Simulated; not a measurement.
# Pt2Br: a trial structure relaxed, part 2 of 2

Where does this trial cell of Pt2Br go when cell and atoms are let free?

DFT PBE, scalar-relativistic, plane waves, PAW.

### Step 5. Spin check on a coarse mesh

Input file input.yaml:

```yaml
crystal:
  lattice:
    - [0.0, 3.0991096981, 3.0991096981]
    - [3.0991096981, 0.0, 3.0991096981]
    - [3.0991096981, 3.0991096981, 0.0]
  atoms:
    - { symbol: Pt, position: [0.25, 0.25, 0.25], spin: 1.0 }
    - { symbol: Pt, position: [0.75, 0.75, 0.75], spin: 1.0 }
    - { symbol: Br, position: [0.0, 0.0, 0.0] }
basis:
  ecutwfc: 420
kpoints:
  mp_grid: { grid: [6, 6, 6] }
hamiltonian:
  xc: pbe
scf:
  occupations: { method: gaussian, width: 0.1 }
  lower_state_search: "off"
output:
  forces: true
  stress: true
  eigenvalues: true
  populations: true
magnetization:
  spin_polarized: true
```

Command:

```sh
> dft run input.yaml --threads 1 --pin off --max-ram 2560MiB --backend cpu --events-out ev --progress --plain --runs-dir out
```

Output, shortened:

```text
[...]
SCF converged after 15 iterations
Magnetization: 0.0000 μB (21.5000 up, 21.5000 down)
Absolute magnetization: 0.0000 μB (∫|ρ↑−ρ↓|, with the PAW one-centre terms)
Spin contamination: 0.0000 ħ² per cell (⟨S²⟩ above its minimum at these occupations)
Per-site moments (μB) at R_I (Å): [(9.752556197503832e-7, 1.1071119376635954), (9.752556197558302e-7, 1.1071119376635952), (1.0073738265068423e-6, 1.1071119376635952)]
Free energy (F): -27825.975939 eV
[...]
E sigma→0 (E₀):  -27825.966105 eV
Entropy (-TS):   -0.019669 eV (-6.556 meV/atom)
Fermi energy:    14.393727 eV
[...]
--- Forces (eV/Å), atoms counted from 1 ---
  atom   1  Pt     0.00000000    -0.00000000     0.00000000
  atom   2  Pt    -0.00000000    -0.00000000     0.00000000
  atom   3  Br    -0.00000000     0.00000000    -0.00000000
[...]
--- Stress (GPa, compression-positive) ---
       -0.010624       0.000000      -0.000000
        0.000000      -0.010624       0.000000
       -0.000000       0.000000      -0.010624
  P = ⅓ Tr σ = -0.0106 GPa (-0.106 kbar)
--- Band table (eV; the first three rows and the last of 32) ---
  k-point 0 ↑: bands = ["-83.2064", "-83.2003", "-37.5173", "-37.5173", "-37.5173", "-37.4586", "-37.4586", "-37.4586", "-3.6196", "7.2858", "7.2858", "7.2858", "10.2688", "10.2688", "10.9522", "13.0598", "13.0598", "13.0598", "14.2023", "14.2023", "14.5988", "14.5988", "14.5988", [...]
--- Löwdin populations: 3 sites ---
  site symbol       q [e]    m [muB]
     0     Pt     17.9626     0.0000
     1     Pt     17.9626     0.0000
     2     Br      6.7351     0.0000
  spilling = 0.007901 (of n_electrons = 43.000000)
```

Run time: 5.5 s. Hardware: 1 thread of Arm Neoverse V1, shared host; peak memory 0.32 GiB.

Site by site:

```csv
atom,Löwdin electrons
Pt1,17.96
Pt2,17.96
Br3,6.74
```

The Löwdin counts miss 0.34 of the 43 electrons, which the atomic orbitals do not span, so they are no charges.

The same cell is solved with trial moments on Pt. The largest site moment that stays is 0.00 μB and the cell's total 0.00 μB. The workflow keeps spin only above 0.25 μB on a site, so the next run goes without spin.

### Step 6. Relaxation on the finer mesh

The end of the coarse run is made exact in the group found at a tolerance of 0.06 Å and reduced to its primitive cell.

Input file input.yaml:

```yaml
crystal:
  lattice:
    - [0.0, 3.0991096981, 3.0991096981]
    - [3.0991096981, 0.0, 3.0991096981]
    - [3.0991096981, 3.0991096981, 0.0]
  atoms:
    - { symbol: Pt, position: [0.25, 0.25, 0.25] }
    - { symbol: Pt, position: [0.75, 0.75, 0.75] }
    - { symbol: Br, position: [0.0, 0.0, 0.0] }
basis:
  ecutwfc: 420
kpoints:
  mp_grid: { grid: [14, 14, 14] }
hamiltonian:
  xc: pbe
scf:
  occupations: { method: gaussian, width: 0.1 }
output:
  forces: true
  stress: true
  eigenvalues: true
relax:
  adjacent_minimum: "off"
  f_tol: 0.01
  max_steps: 80
  cell: { stress_tol: 0.05 }
```

Command:

```sh
> dft run input.yaml --threads 1 --pin off --max-ram 2560MiB --backend cpu --events-out ev --progress --plain --runs-dir out
```

Output, shortened:

```text
Warning: RAYON_NUM_THREADS=1 ignored (pool sized by the plan → 1); use --threads N
[...]
[... 4 set-up lines as earlier in the session ...]
[...]
Crystal: 3 atoms, lattice volume = 59.531 Å³
Basis set: ecut = 420 eV, 1211 PW (Γ), exchange–correlation on 60×60×60 points (8 copies of the dense FFT grid, shifted against one another)
Bands: 26, of which v1, the nominal top of the filled ones, is band 22 counted from 1 (21 counted from 0)
[... 1 set-up line as earlier in the session ...]
Space group: Fm-3m (ITA 225), of the structure as read, at distance tolerance 3.9e-5 Å
k-points: 104 of 2744
[...]
SCF iter   1: F=—  HF=-27825.973664 eV  |F-HF|=—  |Δ(HF+E_count)|=         —  Δρ=1.03e-2  dr2=1.71e-2  ethr=1.77e-3  ⟨swp⟩=5.9  Hψ=11374  notcnv=0
[...]
  atom   1  Pt    -0.00000000    -0.00000000     0.00000000
  atom   2  Pt     0.00000000     0.00000000     0.00000000
  atom   3  Br     0.00000000    -0.00000000    -0.00000000
[...]
--- Stress (GPa, compression-positive) ---
       -0.048693      -0.000000       0.000000
       -0.000000      -0.048693       0.000000
       -0.000000      -0.000000      -0.048693
  P = ⅓ Tr σ = -0.0487 GPa (-0.487 kbar)
--- Band table (eV; the first three rows and the last of 104) ---
[... band rows left out ...]
[...]
--- Relaxed structure (1 steps of the walk, 1 accepted, 1 SCFs on fresh bases) ---
  F+E_penalty+E_count = -27825.97452504 eV   max|allowed force component| = 3.392e-17 eV/Å   (the final SCF, on the basis selected at the relaxed cell)
  cell:  # Å, volume = 59.5307 Å³
    - [0.0, 3.0991096981, 3.0991096981]
    - [3.0991096981, 0.0, 3.0991096981]
    - [3.0991096981, 3.0991096981, 0.0]
  atoms:
    - { symbol: Pt, position: [0.25, 0.25, 0.25] }
    - { symbol: Pt, position: [0.7500000000000001, 0.7500000000000001, 0.7500000000000001] }
    - { symbol: Br, position: [0.0, 0.0, 0.0] }
```

It took 19 s on 1 thread of Arm Neoverse V1, shared host; peak memory 0.41 GiB.

The steps of the relaxation:

| step | E - E(step 1) (eV/cell) | largest force component (eV/Å) | pressure (GPa) | volume (Å³) |
| --- | --- | --- | --- | --- |
| 1 | 0.0000 | 0.0000 | -0.05 | 59.53 |
| 2 | 0.0000 | 0.0000 | -0.05 | 59.53 |

Step 1 is the start. Step 2 repeats the geometry before it on a plane-wave basis chosen anew for that cell, so its energy need not be comparable with the rows above.

Lengths and angles in the start's conventional setting:

|  | before | after | change |
| --- | --- | --- | --- |
| a (Å) | 6.198 | 6.198 | 0.0 % |
| b (Å) | 6.198 | 6.198 | 0.0 % |
| c (Å) | 6.198 | 6.198 | 0.0 % |
| volume (Å³/atom) | 19.84 | 19.84 | 0.0 % |
| shortest distance (Å) | 2.684 | 2.684 | 0.0 % |
| space group (0.01 Å) | Fm-3m | Fm-3m | same |

The run keeps the 48 symmetry operations of the start, so it could not have lowered the symmetry.

### Step 7. Results

This closing draws on all 2 parts. Changes of volume or cell count from the first structure of part 1.

| quantity | value |
| --- | --- |
| symmetry at the end (tolerance 0.05 Å) | space group Fm-3m (No. 225) |
| conventional cell | a = 6.198 Å, b = 6.198 Å, c = 6.198 Å, α = 90.00°, β = 90.00°, γ = 90.00° |
| volume | 19.84 Å³/atom |
| energy over the elements | +1.08 eV/atom |
| gap on the mesh | none (metal) |

In words: The space group Fm-3m (No. 225) is kept, and the volume per atom shrinks by 6.8 % from the first guess. With a positive formation energy it can't be a ground state. No finished test with a distortion of lower symmetry is shown, so the end may be a saddle point. The runs treat Pt without spin-orbit coupling. A spin-polarised run here lost its starting moments, which speaks against magnetism, though one start doesn't rule it out. Other magnetic orders were not searched.
